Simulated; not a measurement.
# Ca3Pt2: a trial structure relaxed, part 3 of 4

Aim: relax Ca3Pt2 from this start, anti-tetradymite type (R-3m, No. 166), and see where it ends.

DFT PBE, scalar-relativistic, plane waves, PAW. The steps go on from the part before.

## 4. Full relaxation

input.yaml

```yaml
crystal:
  lattice:
    - [2.0758732699, 1.1985059912, 10.0152416357]
    - [-2.0758732699, 1.1985059912, 10.0152416357]
    - [0.0, -2.3970119824, 10.0152416357]
  atoms:
    - { symbol: Ca, position: [0.0, 0.0, 0.0] }
    - { symbol: Ca, position: [0.2257083724, 0.2257083724, 0.2257083724] }
    - { symbol: Ca, position: [0.7742916276, 0.7742916276, 0.7742916276] }
    - { symbol: Pt, position: [0.3911133492, 0.3911133492, 0.3911133492] }
    - { symbol: Pt, position: [0.6088866508, 0.6088866508, 0.6088866508] }
basis:
  ecutwfc: 420
kpoints:
  mp_grid: { grid: [12, 12, 12] }
hamiltonian:
  xc: pbe
scf:
  occupations: { method: gaussian, width: 0.1 }
output:
  forces: true
  stress: true
  eigenvalues: true
relax:
  adjacent_minimum: "off"
  f_tol: 0.01
  max_steps: 80
  cell: { stress_tol: 0.05 }
```

Launch:

```
$ dft run input.yaml --threads 1 --pin off --max-ram 2560MiB --backend cpu --events-out ev --progress --plain --runs-dir out
```

What it wrote:

```text
Warning: RAYON_NUM_THREADS=1 ignored (pool sized by the plan → 1); use --threads N
basis.fft_grid_basis auto: the FFT boxes are laid along the combinations [[1, 0, -1], [0, 1, -1], [0, 0, 1]] of the cell's own vectors, 4.152, 4.152 and 10.298 Å long. The dense box has 30×30×72 points. Along the cell's own vectors, as sized, it would have 72×72×72, 5.76 times as many. Of the 12 symmetry operations that the crystal satisfies within crystal.symmetry.tolerance (time reversal apart; of a slab, those that keep its plane) the dense box along the cell's own vectors carries 12, and the one as laid loses 8 of those. basis.fft_grid_basis: typed keeps the cell's own vectors: state it where this run's energies or levels are differenced outside the engine with another run's, or held beside a run that keeps those vectors.
[... 9 set-up lines as earlier in the session ...]
Crystal: 5 atoms, lattice volume = 149.504 Å³
Basis set: ecut = 420 eV, 2871 PW (Γ), FFT grids on a1−a3, a2−a3, a3, exchange–correlation on 60×60×144 points (8 copies of the dense FFT grid, shifted against one another)
Bands: 40, of which v1, the nominal top of the filled ones, is band 33 counted from 1 (32 counted from 0)
[... 1 set-up line as earlier in the session ...]
Space group: R-3m (ITA 166), of the structure as read, at distance tolerance 5.3e-5 Å
k-points: 189 of 1728
[... 8 set-up lines as earlier in the session ...]
SCF iter   1: F=—  HF=-30499.783636 eV  |F-HF|=—  |Δ(HF+E_count)|=         —  Δρ=3.75e-3  dr2=6.70e-2  ethr=1.77e-3  ⟨swp⟩=9.8  Hψ=34908  notcnv=0
preconditioner: auto → Kerker (q_TF=auto, 2.381 Å⁻¹)  [metal: Δε(μ)=0.031 eV  Ē_g=4.279 eV  σ=0.100 eV  W_gap=0.17  n_scr=36 (ndim 8)  ℏωp=15.5 eV  f_vac=0.000  D(μ)=1.41/eV (n_scr^D=4)]
SCF iter   2: F=—  HF=-30499.780697 eV  |F-HF|=—  |Δ(HF+E_count)|=   2.94e-3  Δρ=2.20e-3  dr2=4.77e-2  ethr=1.01e-4  ⟨swp⟩=1.0  Hψ=9072  notcnv=0  defer=4
SCF iter   3: F=—  HF=-30499.775809 eV  |F-HF|=—  |Δ(HF+E_count)|=   4.89e-3  Δρ=1.83e-3  dr2=1.14e-2  ethr=7.23e-5  ⟨swp⟩=2.0  Hψ=9143  notcnv=0  defer=4
SCF iter   4: F=—  HF=-30499.773809 eV  |F-HF|=—  |Δ(HF+E_count)|=   2.00e-3  Δρ=5.91e-4  dr2=1.37e-3  ethr=1.73e-5  ⟨swp⟩=2.3  Hψ=9346  notcnv=0  defer=4
SCF iter   5: F=—  HF=-30499.773606 eV  |F-HF|=—  |Δ(HF+E_count)|=   2.03e-4  Δρ=2.57e-4  dr2=1.92e-4  ethr=2.07e-6  ⟨swp⟩=2.0  Hψ=9584  notcnv=0  defer=4
SCF iter   6: F=—  HF=-30499.773584 eV  |F-HF|=—  |Δ(HF+E_count)|=   2.25e-5  Δρ=3.50e-5  dr2=3.83e-6  ethr=2.90e-7  ⟨swp⟩=2.0  Hψ=9207  notcnv=0  defer=4
SCF iter   7: F=—  HF=-30499.773588 eV  |F-HF|=—  |Δ(HF+E_count)|=   4.53e-6  Δρ=1.22e-5  dr2=4.38e-7  ethr=5.81e-9  ⟨swp⟩=2.1  Hψ=10153  notcnv=0  defer=33
SCF iter   8: F=-30499.773588 eV  HF=-30499.773588 eV  |F-HF|=4.32e-9  |Δ(HF+E_count)|=   3.87e-8  Δρ=4.55e-6  dr2=4.98e-8  ethr=1.52e-10  ⟨swp⟩=9.8  Hψ=32437  notcnv=0
SCF 1 converged in 8 iterations: F = -30499.773588 eV  dr2 = 4.98e-8
relax step   1: F+E_penalty+E_count = -30499.77358829 eV  Δ(F+E_penalty+E_count) = +0.000e0 eV  max|allowed force component| = 1.272e-2 eV/Å  Δτ_max = 0.0000 Å  P = -0.157 GPa  Ω = 149.504 Å³  (8 SCF iters, dr2 threshold 1.00e-7 eV, accepted)
Crystal: 5 atoms, lattice volume = 147.870 Å³
Basis set: ecut = 420 eV, 2841 PW (Γ), FFT grids on a1−a3, a2−a3, a3, exchange–correlation on 60×60×144 points (8 copies of the dense FFT grid, shifted against one another)
[... 2 set-up lines as earlier in the session ...]
iter 1 solved again at ethr=4.39e-5 eV; its pass at ethr=3.10e-3 eV (dr2=2.90e-2 eV) is discarded
SCF iter   1: F=—  HF=-30499.779752 eV  |F-HF|=—  |Δ(HF+E_count)|=         —  Δρ=2.41e-3  dr2=3.18e-2  ethr=4.39e-5  ⟨swp⟩=1.1  Hψ=39026  notcnv=0
preconditioner: auto → Kerker (q_TF=auto, 2.385 Å⁻¹)  [metal: Δε(μ)=0.031 eV  Ē_g=4.284 eV  σ=0.100 eV  W_gap=0.18  n_scr=36 (ndim 8)  ℏωp=15.6 eV  f_vac=0.000  D(μ)=1.47/eV (n_scr^D=4)]
SCF iter   2: F=—  HF=-30499.776014 eV  |F-HF|=—  |Δ(HF+E_count)|=   3.74e-3  Δρ=1.12e-3  dr2=9.13e-3  ethr=4.39e-5  ⟨swp⟩=1.7  Hψ=8161  notcnv=0
SCF iter   3: F=—  HF=-30499.774830 eV  |F-HF|=—  |Δ(HF+E_count)|=   1.18e-3  Δρ=4.73e-4  dr2=3.19e-3  ethr=1.38e-5  ⟨swp⟩=1.0  Hψ=7565  notcnv=0
SCF iter   4: F=—  HF=-30499.774415 eV  |F-HF|=—  |Δ(HF+E_count)|=   4.16e-4  Δρ=1.68e-4  dr2=1.68e-4  ethr=4.83e-6  ⟨swp⟩=1.8  Hψ=7727  notcnv=0
SCF iter   5: F=—  HF=-30499.774402 eV  |F-HF|=—  |Δ(HF+E_count)|=   1.27e-5  Δρ=6.59e-5  dr2=1.43e-5  ethr=2.55e-7  ⟨swp⟩=2.0  Hψ=9576  notcnv=0
SCF iter   6: F=—  HF=-30499.774402 eV  |F-HF|=—  |Δ(HF+E_count)|=   3.99e-7  Δρ=1.72e-5  dr2=9.14e-7  ethr=2.17e-8  ⟨swp⟩=2.0  Hψ=9813  notcnv=0
SCF iter   7: F=-30499.774402 eV  HF=-30499.774402 eV  |F-HF|=9.56e-9  |Δ(HF+E_count)|=   1.19e-8  Δρ=5.25e-6  dr2=7.16e-8  ethr=3.98e-10  ⟨swp⟩=6.7  Hψ=30774  notcnv=0
SCF 2 converged in 7 iterations: F = -30499.774402 eV  dr2 = 7.16e-8
relax step   2: F+E_penalty+E_count = -30499.77440153 eV  Δ(F+E_penalty+E_count) = -8.132e-4 eV  max|allowed force component| = 3.633e-2 eV/Å  Δτ_max = 0.0261 Å  P = +0.036 GPa  Ω = 147.870 Å³  energy of the carried Pulay correction = +1.729e-4 eV  (7 SCF iters, dr2 threshold 2.63e-7 eV, accepted)
Crystal: 5 atoms, lattice volume = 147.400 Å³
Basis set: ecut = 420 eV, 2829 PW (Γ), FFT grids on a1−a3, a2−a3, a3, exchange–correlation on 60×60×144 points (8 copies of the dense FFT grid, shifted against one another)
iter 1 solved again at ethr=7.56e-5 eV; its pass at ethr=3.10e-3 eV (dr2=4.99e-2 eV) is discarded
SCF iter   1: F=—  HF=-30499.783431 eV  |F-HF|=—  |Δ(HF+E_count)|=         —  Δρ=4.02e-3  dr2=4.68e-2  ethr=7.56e-5  ⟨swp⟩=1.7  Hψ=35592  notcnv=0
preconditioner: auto → Kerker (q_TF=auto, 2.386 Å⁻¹)  [metal: Δε(μ)=0.015 eV  Ē_g=4.399 eV  σ=0.100 eV  W_gap=0.08  n_scr=36 (ndim 8)  ℏωp=15.6 eV  f_vac=0.000  D(μ)=2.04/eV (n_scr^D=4)]
SCF iter   2: F=—  HF=-30499.775281 eV  |F-HF|=—  |Δ(HF+E_count)|=   8.15e-3  Δρ=2.12e-3  dr2=2.17e-2  ethr=7.09e-5  ⟨swp⟩=1.0  Hψ=7560  notcnv=0
SCF iter   3: F=—  HF=-30499.771231 eV  |F-HF|=—  |Δ(HF+E_count)|=   4.05e-3  Δρ=4.47e-4  dr2=3.84e-3  ethr=3.29e-5  ⟨swp⟩=2.8  Hψ=11460  notcnv=0
SCF iter   4: F=—  HF=-30499.770822 eV  |F-HF|=—  |Δ(HF+E_count)|=   4.10e-4  Δρ=3.40e-4  dr2=4.18e-4  ethr=5.81e-6  ⟨swp⟩=2.0  Hψ=8888  notcnv=0
SCF iter   5: F=—  HF=-30499.770764 eV  |F-HF|=—  |Δ(HF+E_count)|=   5.74e-5  Δρ=1.03e-4  dr2=2.18e-5  ethr=6.33e-7  ⟨swp⟩=2.0  Hψ=9775  notcnv=0
SCF iter   6: F=—  HF=-30499.770769 eV  |F-HF|=—  |Δ(HF+E_count)|=   4.84e-6  Δρ=3.88e-5  dr2=6.31e-6  ethr=3.30e-8  ⟨swp⟩=2.0  Hψ=9870  notcnv=0
SCF iter   7: F=—  HF=-30499.770769 eV  |F-HF|=—  |Δ(HF+E_count)|=   1.04e-7  Δρ=1.26e-5  dr2=4.60e-7  ethr=9.55e-9  ⟨swp⟩=1.8  Hψ=7724  notcnv=0
SCF iter   8: F=-30499.770769 eV  HF=-30499.770769 eV  |F-HF|=7.57e-10  |Δ(HF+E_count)|=   6.48e-8  Δρ=4.70e-6  dr2=4.27e-8  ethr=1.25e-10  ⟨swp⟩=6.3  Hψ=30164  notcnv=0
SCF 3 converged in 8 iterations: F = -30499.770769 eV  dr2 = 4.27e-8
relax step   3: F+E_penalty+E_count = -30499.77076918 eV  Δ(F+E_penalty+E_count) = +3.632e-3 eV  max|allowed force component| = 8.928e-2 eV/Å  Δτ_max = 0.0447 Å  P = +0.576 GPa  Ω = 147.400 Å³  energy of the carried Pulay correction = +2.229e-4 eV  (8 SCF iters, dr2 threshold 8.25e-8 eV, rejected (line search))
Crystal: 5 atoms, lattice volume = 148.328 Å³
Basis set: ecut = 420 eV, 2847 PW (Γ), FFT grids on a1−a3, a2−a3, a3, exchange–correlation on 60×60×144 points (8 copies of the dense FFT grid, shifted against one another)
iter 1 solved again at ethr=3.05e-5 eV; its pass at ethr=3.10e-3 eV (dr2=2.01e-2 eV) is discarded
SCF iter   1: F=—  HF=-30499.782285 eV  |F-HF|=—  |Δ(HF+E_count)|=         —  Δρ=3.18e-3  dr2=2.31e-2  ethr=3.05e-5  ⟨swp⟩=1.8  Hψ=35225  notcnv=0
preconditioner: auto → Kerker (q_TF=auto, 2.384 Å⁻¹)  [metal: Δε(μ)=0.028 eV  Ē_g=4.320 eV  σ=0.100 eV  W_gap=0.16  n_scr=36 (ndim 8)  ℏωp=15.5 eV  f_vac=0.000  D(μ)=1.54/eV (n_scr^D=4)]
SCF iter   2: F=—  HF=-30499.777470 eV  |F-HF|=—  |Δ(HF+E_count)|=   4.82e-3  Δρ=1.60e-3  dr2=9.38e-3  ethr=3.05e-5  ⟨swp⟩=2.0  Hψ=11729  notcnv=0
SCF iter   3: F=—  HF=-30499.775502 eV  |F-HF|=—  |Δ(HF+E_count)|=   1.97e-3  Δρ=4.42e-4  dr2=2.07e-3  ethr=1.42e-5  ⟨swp⟩=2.4  Hψ=10588  notcnv=0
SCF iter   4: F=—  HF=-30499.775264 eV  |F-HF|=—  |Δ(HF+E_count)|=   2.38e-4  Δρ=3.11e-4  dr2=6.72e-4  ethr=3.13e-6  ⟨swp⟩=2.1  Hψ=9244  notcnv=0
SCF iter   5: F=—  HF=-30499.775184 eV  |F-HF|=—  |Δ(HF+E_count)|=   7.98e-5  Δρ=7.24e-5  dr2=1.10e-5  ethr=1.02e-6  ⟨swp⟩=2.2  Hψ=9375  notcnv=0
SCF iter   6: F=—  HF=-30499.775187 eV  |F-HF|=—  |Δ(HF+E_count)|=   2.29e-6  Δρ=2.15e-5  dr2=1.72e-6  ethr=1.67e-8  ⟨swp⟩=1.9  Hψ=8958  notcnv=0
SCF iter   7: F=—  HF=-30499.775190 eV  |F-HF|=—  |Δ(HF+E_count)|=   3.17e-6  Δρ=7.65e-6  dr2=1.53e-7  ethr=2.60e-9  ⟨swp⟩=2.4  Hψ=9612  notcnv=0
SCF iter   8: F=—  HF=-30499.775190 eV  |F-HF|=—  |Δ(HF+E_count)|=   3.26e-8  Δρ=2.70e-6  dr2=1.06e-8  ethr=2.32e-10  ⟨swp⟩=2.0  Hψ=11725  notcnv=0
SCF iter   9: F=—  HF=-30499.775190 eV  |F-HF|=—  |Δ(HF+E_count)|=   3.35e-9  Δρ=8.14e-7  dr2=1.79e-9  ethr=1.60e-11  ⟨swp⟩=2.4  Hψ=11085  notcnv=0
SCF iter  10: F=—  HF=-30499.775190 eV  |F-HF|=—  |Δ(HF+E_count)|=  7.02e-10  Δρ=2.49e-7  dr2=1.45e-10  ethr=2.72e-12  ⟨swp⟩=2.0  Hψ=10042  notcnv=0
SCF iter  11: F=-30499.775190 eV  HF=-30499.775190 eV  |F-HF|=2.18e-11  |Δ(HF+E_count)|=  5.09e-11  Δρ=9.53e-8  dr2=2.43e-11  ethr=1.00e-12  ⟨swp⟩=4.5  Hψ=24650  notcnv=0
the search or the solves at the SCF's close seem to have found levels that the self-consistency loop had missed (the run counts 1). By its estimate they hold under 1e-12 electrons; where the run keeps them, the occupations were computed again with them
SCF 4 converged in 11 iterations: F = -30499.775190 eV  dr2 = 2.43e-11
relax step   4: F+E_penalty+E_count = -30499.77518989 eV  Δ(F+E_penalty+E_count) = -7.884e-4 eV  max|allowed force component| = 1.871e-2 eV/Å  Δτ_max = 0.0118 Å  P = +0.006 GPa  Ω = 148.328 Å³  energy of the carried Pulay correction = +1.243e-4 eV  (11 SCF iters, accepted)
Crystal: 5 atoms, lattice volume = 148.666 Å³
Basis set: ecut = 420 eV, 2859 PW (Γ), FFT grids on a1−a3, a2−a3, a3, exchange–correlation on 60×60×144 points (8 copies of the dense FFT grid, shifted against one another)
iter 1 solved again at ethr=9.91e-6 eV; its pass at ethr=3.10e-3 eV (dr2=6.54e-3 eV) is discarded
SCF iter   1: F=—  HF=-30499.776524 eV  |F-HF|=—  |Δ(HF+E_count)|=         —  Δρ=9.78e-4  dr2=6.30e-3  ethr=9.91e-6  ⟨swp⟩=2.0  Hψ=35672  notcnv=0
preconditioner: auto → Kerker (q_TF=auto, 2.383 Å⁻¹)  [metal: Δε(μ)=0.008 eV  Ē_g=4.345 eV  σ=0.100 eV  W_gap=0.04  n_scr=36 (ndim 8)  ℏωp=15.5 eV  f_vac=0.000  D(μ)=1.84/eV (n_scr^D=4)]
SCF iter   2: F=—  HF=-30499.775887 eV  |F-HF|=—  |Δ(HF+E_count)|=   6.37e-4  Δρ=4.98e-4  dr2=2.44e-3  ethr=9.54e-6  ⟨swp⟩=1.0  Hψ=7560  notcnv=0
SCF iter   3: F=—  HF=-30499.775573 eV  |F-HF|=—  |Δ(HF+E_count)|=   3.14e-4  Δρ=3.23e-4  dr2=9.67e-4  ethr=3.69e-6  ⟨swp⟩=1.0  Hψ=7563  notcnv=0
SCF iter   4: F=—  HF=-30499.775450 eV  |F-HF|=—  |Δ(HF+E_count)|=   1.23e-4  Δρ=1.16e-4  dr2=5.77e-5  ethr=1.47e-6  ⟨swp⟩=2.0  Hψ=9649  notcnv=0
SCF iter   5: F=—  HF=-30499.775443 eV  |F-HF|=—  |Δ(HF+E_count)|=   6.89e-6  Δρ=4.87e-5  dr2=3.42e-6  ethr=8.75e-8  ⟨swp⟩=2.0  Hψ=13385  notcnv=0
SCF iter   6: F=—  HF=-30499.775447 eV  |F-HF|=—  |Δ(HF+E_count)|=   3.29e-6  Δρ=1.18e-5  dr2=4.33e-7  ethr=5.18e-9  ⟨swp⟩=2.0  Hψ=9995  notcnv=0
SCF iter   7: F=—  HF=-30499.775447 eV  |F-HF|=—  |Δ(HF+E_count)|=   2.23e-8  Δρ=4.34e-6  dr2=7.22e-8  ethr=6.56e-10  ⟨swp⟩=2.0  Hψ=9748  notcnv=0
SCF iter   8: F=-30499.775447 eV  HF=-30499.775447 eV  |F-HF|=9.53e-10  |Δ(HF+E_count)|=   3.94e-9  Δρ=1.78e-6  dr2=8.25e-9  ethr=3.32e-11  ⟨swp⟩=5.0  Hψ=25759  notcnv=0
SCF 5 converged in 8 iterations: F = -30499.775447 eV  dr2 = 8.25e-9
relax step   5: F+E_penalty+E_count = -30499.77544654 eV  Δ(F+E_penalty+E_count) = -2.567e-4 eV  max|allowed force component| = 2.924e-3 eV/Å  Δτ_max = 0.0109 Å  P = -0.001 GPa  Ω = 148.666 Å³  energy of the carried Pulay correction = +8.840e-5 eV  (8 SCF iters, dr2 threshold 2.19e-8 eV, accepted)
[... 1 set-up line as earlier in the session ...]
iter 1 solved again at ethr=1.15e-6 eV; its pass at ethr=3.10e-3 eV (dr2=7.61e-4 eV) is discarded
SCF iter   1: F=—  HF=-30499.775334 eV  |F-HF|=—  |Δ(HF+E_count)|=         —  Δρ=2.80e-5  dr2=9.58e-8  ethr=1.15e-6  ⟨swp⟩=2.8  Hψ=51787  notcnv=0
eigensolver tolerance schedule: the retry pair's looser diagonalisation over-reported the residual by 7939.17 of it (diagonalisation noise at an unbounded share of the residual, at the tolerance the schedule requests for it); recorded, not acted on — ethr = c·dr2/N_el stays at c = 1.0e-1
preconditioner: auto → Kerker (q_TF=auto, 2.383 Å⁻¹)  [metal: Δε(μ)=0.022 eV  Ē_g=4.329 eV  σ=0.100 eV  W_gap=0.12  n_scr=36 (ndim 8)  ℏωp=15.5 eV  f_vac=0.000  D(μ)=1.76/eV (n_scr^D=4)]
SCF iter   2: F=—  HF=-30499.775346 eV  |F-HF|=—  |Δ(HF+E_count)|=   1.19e-5  Δρ=1.41e-5  dr2=2.54e-8  ethr=1.45e-10  ⟨swp⟩=2.7  Hψ=14066  notcnv=0
SCF iter   3: F=—  HF=-30499.775348 eV  |F-HF|=—  |Δ(HF+E_count)|=   2.12e-6  Δρ=1.82e-6  dr2=5.25e-9  ethr=3.85e-11  ⟨swp⟩=2.0  Hψ=13809  notcnv=0
SCF iter   4: F=—  HF=-30499.775348 eV  |F-HF|=—  |Δ(HF+E_count)|=   9.74e-9  Δρ=6.18e-7  dr2=9.84e-10  ethr=7.96e-12  ⟨swp⟩=2.0  Hψ=9423  notcnv=0
SCF iter   5: F=—  HF=-30499.775348 eV  |F-HF|=—  |Δ(HF+E_count)|=  5.82e-11  Δρ=2.91e-7  dr2=2.53e-10  ethr=1.49e-12  ⟨swp⟩=2.1  Hψ=8542  notcnv=0
SCF iter   6: F=-30499.775348 eV  HF=-30499.775348 eV  |F-HF|=0.00e0  |Δ(HF+E_count)|=  8.00e-11  Δρ=7.31e-8  dr2=1.49e-11  ethr=1.00e-12  ⟨swp⟩=4.2  Hψ=28793  notcnv=0
SCF 6 converged in 6 iterations: F = -30499.775348 eV  dr2 = 1.49e-11
relax step   6: F+E_penalty+E_count = -30499.77534807 eV  Δ(F+E_penalty+E_count) = +9.848e-5 eV  max|allowed force component| = 2.901e-3 eV/Å  Δτ_max = 0.0000 Å  P = -0.001 GPa  Ω = 148.666 Å³  stress off target by 8.96e-3 GPa  SCF on the basis re-selected at this cell (its energy is not comparable with the rows above)  (6 SCF iters)
basis re-selected at this cell: Δ(F+E_penalty+E_count) = +9.848e-5 eV, ΔP = +0.000 GPa vs the last step (what re-selecting the basis moved, of the pressure what is left beyond the Pulay correction that the steps carried, after the strain that the cell walked since its last selection, with what the two solves' SCF thresholds leave and, on support functions, any second-order correction that the steps lacked; it is no measure of the basis error at this ecutwfc). This SCF's stress stands 8.96e-3 GPa from its target on what of the cell is left free (relax.cell.stress_tol is 5.00e-2 GPa) and its largest allowed force component is 2.90e-3 eV/Å (relax.f_tol is 1.00e-2 eV/Å): within both
SCF converged after 6 iterations
Free energy (F): -30499.775348 eV
Harris-Foulkes:  -30499.775348 eV  (|F-HF|=0.00e0)
Internal energy: -30499.766536 eV  (E = F + TS)
E sigma→0 (E₀):  -30499.770942 eV
Entropy (-TS):   -0.008812 eV (-1.762 meV/atom)
Fermi energy:    8.403097 eV
--- Per-component energies (eV) ---
  E_band       = -1157.944096
  E_kinetic    = 2118.872534
  E_local      = -9173.944709  (includes V_loc(G=0)·N_el)
  E_nonlocal   = 594.168542
  E_hartree    = 3600.850716
  E_xc         = -935.971704
  E_vxc        = -1119.643835  (∫ρ·V_xc dr)
  E_paw        = -21486.731718  (= ΣΔE_a)
  E_vpaw       = -779.098205  (= ΣTr[D̂ρ^β])
  E_aug_tail   = 0.000369  (compensation charges beyond the density's cutoff)
  E_ewald      = -5217.010565
  E_smearing   = -0.008812  (= −TS)
  E_closure    = -0.000000  (closes the sum)
  Σ components = -30499.775348   (vs F -30499.775348, Δ=0.00e0)
--- Forces (eV/Å), atoms counted from 1 ---
  atom   1  Ca    -0.00000000     0.00000000     0.00000000
  atom   2  Ca    -0.00000000    -0.00000000     0.00180263
  atom   3  Ca     0.00000000     0.00000000    -0.00180263
  atom   4  Pt     0.00000000     0.00000000     0.00290100
  atom   5  Pt    -0.00000000    -0.00000000    -0.00290100
  max |Σ_I F_I| component: 5.78e-19 eV/Å
--- Stress (GPa, compression-positive) ---
        0.003308      -0.000000       0.000000
       -0.000000       0.003308       0.000000
        0.000000       0.000000      -0.008958
  P = ⅓ Tr σ = -0.0008 GPa (-0.008 kbar)
--- Band table (eV; the first three rows and the last of 189) ---
  k-point 0: bands = ["-89.0023", "-89.0023", "-43.2755", "-43.2755", "-43.2753", "-43.2753", "-43.2649", "-43.2635", "-32.6765", "-32.6742", "-32.0337", "-13.7530", "-13.7253", "-13.6795", "-13.6795", "-13.6756", "-13.6756", "-13.0972", "-13.0573", "-13.0573", "3.1530", "4.3921", "5.6613", "5.6613", "5.6662", "5.8069", "5.8069", "5.8502", "5.8502", "5.9388", "6.1848", "6.1848", "6.3238", "9.4826", "10.2143", "10.7418", "10.7418", "11.6350", "11.6350", "12.6530"]
  k-point 1: bands = ["-89.0023", "-89.0023", "-43.2756", "-43.2755", "-43.2754", "-43.2753", "-43.2648", "-43.2635", "-32.6762", "-32.6740", "-32.0334", "-13.7520", "-13.7250", "-13.6833", "-13.6806", "-13.6795", "-13.6764", "-13.0966", "-13.0616", "-13.0583", "3.2481", "4.4590", "5.6604", "5.6776", "5.6870", "5.7366", "5.8316", "5.8563", "5.8763", "5.9913", "6.0386", "6.1958", "6.5940", "9.5064", "10.0541", "10.7882", "10.8329", "11.4582", "11.6485", "12.4894"]
  k-point 2: bands = ["-89.0023", "-89.0023", "-43.2761", "-43.2759", "-43.2756", "-43.2754", "-43.2647", "-43.2635", "-32.6753", "-32.6733", "-32.0326", "-13.7492", "-13.7247", "-13.6936", "-13.6901", "-13.6833", "-13.6785", "-13.0951", "-13.0734", "-13.0612", "3.5254", "4.6493", "5.5904", "5.6843", "5.7215", "5.7482", "5.8343", "5.9111", "5.9310", "5.9447", "6.1514", "6.2326", "7.0055", "9.4930", "9.7969", "10.8445", "10.9159", "11.1224", "11.6634", "12.0188"]
  k-point 188: bands = ["-89.0023", "-89.0023", "-43.2755", "-43.2755", "-43.2753", "-43.2753", "-43.2649", "-43.2636", "-32.6765", "-32.6742", "-32.0337", "-13.7563", "-13.7218", "-13.6798", "-13.6798", "-13.6753", "-13.6753", "-13.0974", "-13.0573", "-13.0573", "3.2742", "4.1039", "5.6562", "5.6648", "5.6648", "5.7290", "5.8031", "5.8031", "5.8472", "5.8472", "6.1881", "6.1881", "7.5140", "8.0015", "10.7797", "10.7797", "11.1010", "11.6260", "11.6260", "12.4825"]
--- Relaxed structure (5 steps of the walk, 4 accepted, 1 SCFs on fresh bases) ---
  F+E_penalty+E_count = -30499.77534807 eV   max|allowed force component| = 2.901e-3 eV/Å   (the final SCF, on the basis selected at the relaxed cell)
  cell:  # Å, volume = 148.6663 Å³
    - [2.083480451380804, 1.2028979994560294, 9.886511340264924]
    - [-2.083480451380804, 1.2028979994560294, 9.886511340264924]
    - [-1.804217590535443e-33, -2.4057959989120588, 9.886511340264924]
  atoms:
    - { symbol: Ca, position: [-1.7320834974098593e-20, -1.7320834974098455e-20, -1.732083497409865e-20] }
    - { symbol: Ca, position: [0.22559258000298837, 0.22559258000298837, 0.22559258000298837] }
    - { symbol: Ca, position: [0.7744074199970116, 0.7744074199970116, 0.7744074199970116] }
    - { symbol: Pt, position: [0.3910341607234788, 0.3910341607234788, 0.3910341607234788] }
    - { symbol: Pt, position: [0.6089658392765213, 0.6089658392765213, 0.6089658392765213] }
```

It took 7.4 min on 1 thread of Arm Neoverse V1, shared host; peak memory 0.94 GiB.

Relaxation path:

| step | E - E(step 1) (eV/cell) | largest force component (eV/Å) | pressure (GPa) | volume (Å³) |
| --- | --- | --- | --- | --- |
| 1 | 0.0000 | 0.0127 | -0.16 | 149.50 |
| 2 | -0.0008 | 0.0363 | 0.04 | 147.87 |
| 3 | 0.0028 | 0.0893 | 0.58 | 147.40 |
| 4 | -0.0016 | 0.0187 | 0.01 | 148.33 |
| 5 | -0.0019 | 0.0029 | 0.00 | 148.67 |
| 6 | -0.0018 | 0.0029 | 0.00 | 148.67 |

Step 1 is the start. Step 6 repeats the geometry before it on a plane-wave basis chosen anew for that cell, so its energy need not be comparable with the rows above. Step 3 was tried and not accepted.

Lengths and angles in the start's conventional setting:

|  | before | after | change |
| --- | --- | --- | --- |
| a (Å) | 4.152 | 4.167 | +0.4 % |
| b (Å) | 4.152 | 4.167 | +0.4 % |
| c (Å) | 30.046 | 29.660 | -1.3 % |
| volume (Å³/atom) | 29.90 | 29.73 | -0.6 % |
| shortest distance (Å) | 2.826 | 2.827 | 0.0 % |
| space group (0.01 Å) | R-3m | R-3m | same |

The run keeps the 12 symmetry operations of the start, so it could not have lowered the symmetry.

(Part 3 of 4 ends here.)
